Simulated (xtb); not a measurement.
**GFN1-xTB run of CH7BGeO2 (SMILES BOC[O][GeH3])**

What is the energy change on altering one bond length of CH7BGeO2 at GFN1-xTB? 

Program for the calculation: xtb 6.7.1.

16 further runs of the same task are left out: 16 set aside as unsound or not needed.

## 1. The molecule

CH7BGeO2: 12 atoms, total charge 0, spin state singlet. SMILES: `BOC[O][GeH3]`. The shape comes from GFN2-xTB, which is rough for such elements, and wasn't checked as a minimum. This is one conformer, not always the lowest.

Bond lengths: B1–O2 1.327 Å, O2–C3 1.409 Å, C3–O4 1.373 Å, O4–Ge5 1.783 Å, B1–H6 1.178 Å, B1–H7 1.169 Å, C3–H8 1.101 Å, C3–H9 1.100 Å, Ge5–H10 1.498 Å, Ge5–H11 1.493 Å, Ge5–H12 1.498 Å. Some angles: B1–O2–C3 124.4°, O2–C3–O4 109.0°, C3–O4–Ge5 116.4°, O2–B1–H6 121.6°, O2–B1–H7 115.4°, O2–C3–H8 108.9°, O2–C3–H9 110.3°, O4–C3–H8 110.1°, O4–C3–H9 109.9°, O4–Ge5–H10 110.9°.

## 2. Energy and forces at GFN1-xTB

Input file coord:

```
$coord
     -2.815540747602      2.364255251781      1.467429027556  b
     -1.070340876988      0.938192329093      0.369687121761  o
      1.553959586802      1.339891411405      0.584076550599  c
      2.802577226387     -0.756211703291     -0.300466453815  o
      0.899755299718     -3.146034949538     -1.721994033804  ge
     -2.266632000182      4.106752814037      2.738005284709  h
     -4.907221903167      1.767271871750      1.083776829734  h
      2.075826353379      3.010787250799     -0.541293151138  h
      2.070365044879      1.686391593616      2.567155145782  h
     -0.840039954180     -4.313640030161      0.181545988793  h
      2.987108982457     -4.891763943468     -2.469569688706  h
     -0.489835908764     -2.105929690544     -3.958352621470  h
$end
```

On the command line:

```console
$ xtb coord --grad --gfn 1 --json -P 1 | tee out.txt
```

Standard output:

```text
* xtb version 6.7.1
[...]
          :  # basis functions                  40          :
[...]
          :  # electrons                        30          :
[...]
          :  Hamiltonian                  GFN1-xTB          :
[...]
          :  net charge                          0          :
          :  unpaired electrons                  0          :
[...]
   *** convergence criteria satisfied after 11 iterations ***
[...]
         ::                     SUMMARY                     ::
         :::::::::::::::::::::::::::::::::::::::::::::::::::::
         :: total energy             -18.378407852925 Eh    ::
         :: gradient norm              0.028066010372 Eh/a0 ::
         :: HOMO-LUMO gap              5.779554658595 eV    ::
         ::.................................................::
         :: SCC energy               -18.504573567646 Eh    ::
         :: -> electrostatic           0.091579544677 Eh    ::
         :: repulsion energy           0.129810109777 Eh    ::
         :: dispersion energy         -0.003644395056 Eh    ::
         :: halogen bond corr.         0.000000000000 Eh    ::
         :: add. restraining           0.000000000000 Eh    ::
         :: total charge              -0.000000000000 e     ::
         :::::::::::::::::::::::::::::::::::::::::::::::::::::
[...]
        15        2.0000           -0.4474650             -12.1761 (HOMO)
        16                         -0.2350702              -6.3966 (LUMO)
[...]
     #   Z sym  total        # sym  WBO       # sym  WBO       # sym  WBO
 ---------------------------------------------------------------------------
     1   5 b    3.197 --     2 o    1.247     7 h    0.950     6 h    0.943
     2   8 o    2.333 --     1 b    1.247     3 c    0.898     5 ge   0.121
     3   6 c    3.856 --     4 o    0.990     9 h    0.970     8 h    0.969
                             2 o    0.898
     4   8 o    2.162 --     5 ge   1.026     3 c    0.990
     5  32 ge   3.926 --     4 o    1.026    11 h    0.913    10 h    0.910
                            12 h    0.909     2 o    0.121
     6   1 h    0.994 --     1 b    0.943
     7   1 h    1.004 --     1 b    0.950
     8   1 h    1.022 --     3 c    0.969
     9   1 h    1.023 --     3 c    0.970
    10   1 h    1.002 --     5 ge   0.910
    11   1 h    0.999 --     5 ge   0.913
[...]
          | TOTAL ENERGY              -18.378407852925 Eh   |
          | GRADIENT NORM               0.028066010372 Eh/α |
          | HOMO-LUMO GAP               5.779554658595 eV   |
           -------------------------------------------------
[...]
```

Standard error:

```text
normal termination of xtb
```

It took 0.034 s on 1 thread of Intel Xeon Platinum 8488C (Sapphire Rapids), shared host.

## 3. The distorted shape, same level

Input file input.inp:

```
$chrg 0
$spin 0
$end
```

Input file input.xyz:

```xyz
12

B     -2.04222500     1.71302300     0.97433600
O     -1.11870500     0.95838300     0.39343600
C      0.27001500     1.17095300     0.50688600
O      0.93075500     0.06174300     0.03880600
Ge    -0.07617500    -1.20289700    -0.71343400
H     -1.75175500     2.63511300     1.64669600
H     -3.14909500     1.39711300     0.77131600
H      0.54617500     2.05515300    -0.08863400
H      0.54328500     1.35431300     1.55628600
H     -0.99683500    -1.82076700     0.29387600
H      1.58071000    -2.58861000    -1.30684000
H     -0.81151500    -0.65249700    -1.89686400
```

On the command line:

```console
$ xtb input.xyz -I input.inp --grad --json --gfn 1 > xtb.out
```

Standard output:

```text
* xtb version 6.7.1
[...]
          :  # basis functions                  40          :
[...]
          :  # electrons                        30          :
[...]
          :  Hamiltonian                  GFN1-xTB          :
[...]
          :  net charge                          0          :
          :  unpaired electrons                  0          :
[...]
   *** convergence criteria satisfied after 12 iterations ***
[...]
         ::                     SUMMARY                     ::
         :::::::::::::::::::::::::::::::::::::::::::::::::::::
         :: total energy             -18.315930545196 Eh    ::
         :: gradient norm              0.067668363086 Eh/a0 ::
         :: HOMO-LUMO gap              4.129969490457 eV    ::
         ::.................................................::
         :: SCC energy               -18.434078258695 Eh    ::
         :: -> electrostatic           0.087927914801 Eh    ::
         :: repulsion energy           0.121970369297 Eh    ::
         :: dispersion energy         -0.003822655799 Eh    ::
         :: halogen bond corr.         0.000000000000 Eh    ::
         :: add. restraining           0.000000000000 Eh    ::
         :: total charge              -0.000000000000 e     ::
         :::::::::::::::::::::::::::::::::::::::::::::::::::::
[...]
        15        2.0000           -0.4242717             -11.5450 (HOMO)
        16                         -0.2724981              -7.4151 (LUMO)
[...]
     #   Z sym  total        # sym  WBO       # sym  WBO       # sym  WBO
 ---------------------------------------------------------------------------
     1   5 B    3.197 --     2 O    1.248     7 H    0.952     6 H    0.944
     2   8 O    2.326 --     1 B    1.248     3 C    0.897     5 Ge   0.114
     3   6 C    3.855 --     4 O    0.989     9 H    0.971     8 H    0.970
                             2 O    0.897
     4   8 O    2.152 --     5 Ge   1.013     3 C    0.989
     5  32 Ge   3.827 --     4 O    1.013    12 H    0.893    10 H    0.893
                            11 H    0.882     2 O    0.114
     6   1 H    0.994 --     1 B    0.944
     7   1 H    1.004 --     1 B    0.952
     8   1 H    1.022 --     3 C    0.970
     9   1 H    1.023 --     3 C    0.971
    10   1 H    1.007 --     5 Ge   0.893
    11   1 H    0.983 --     5 Ge   0.882
[...]
          | TOTAL ENERGY              -18.315930545196 Eh   |
          | GRADIENT NORM               0.067668363086 Eh/α |
          | HOMO-LUMO GAP               4.129969490457 eV   |
           -------------------------------------------------
[...]
```

Standard error:

```text
normal termination of xtb
```

It took 0.034 s on 1 thread of Intel Xeon Platinum 8488C (Sapphire Rapids), shared host.

## 4. Outcome

At GFN1-xTB:

| quantity | value |
| --- | --- |
| first shape: total energy | -18.37841 Eh |
| first shape: dipole moment | 1.98 D |
| first shape: HOMO energy | -12.18 eV |
| first shape: LUMO energy | -6.40 eV |
| first shape: HOMO–LUMO gap | 5.78 eV |
| first shape: dispersion energy | -9.57 kJ/mol |
| first shape: largest force on an atom | 0.720 eV/Å |
| distorted shape: total energy | -18.31593 Eh |
| distorted shape: dipole moment | 4.06 D |
| distorted shape: HOMO energy | -11.54 eV |
| distorted shape: LUMO energy | -7.42 eV |
| distorted shape: HOMO–LUMO gap | 4.13 eV |
| distorted shape: dispersion energy | -10.04 kJ/mol |
| distorted shape: largest force on an atom | 2.507 eV/Å |
| energy change with the Ge5–H11 bond stretched from 1.493 to 2.240 Å | 1.700 eV |

With the Ge5–H11 bond stretched from 1.493 to 2.240 Å the energy rises by 1.70 eV (39 kcal/mol). The first shape isn't relaxed at this level, so the change isn't measured from a minimum. The largest force (first shape) is 0.72 eV/Å: the shape isn't a stationary point for this species at this level.
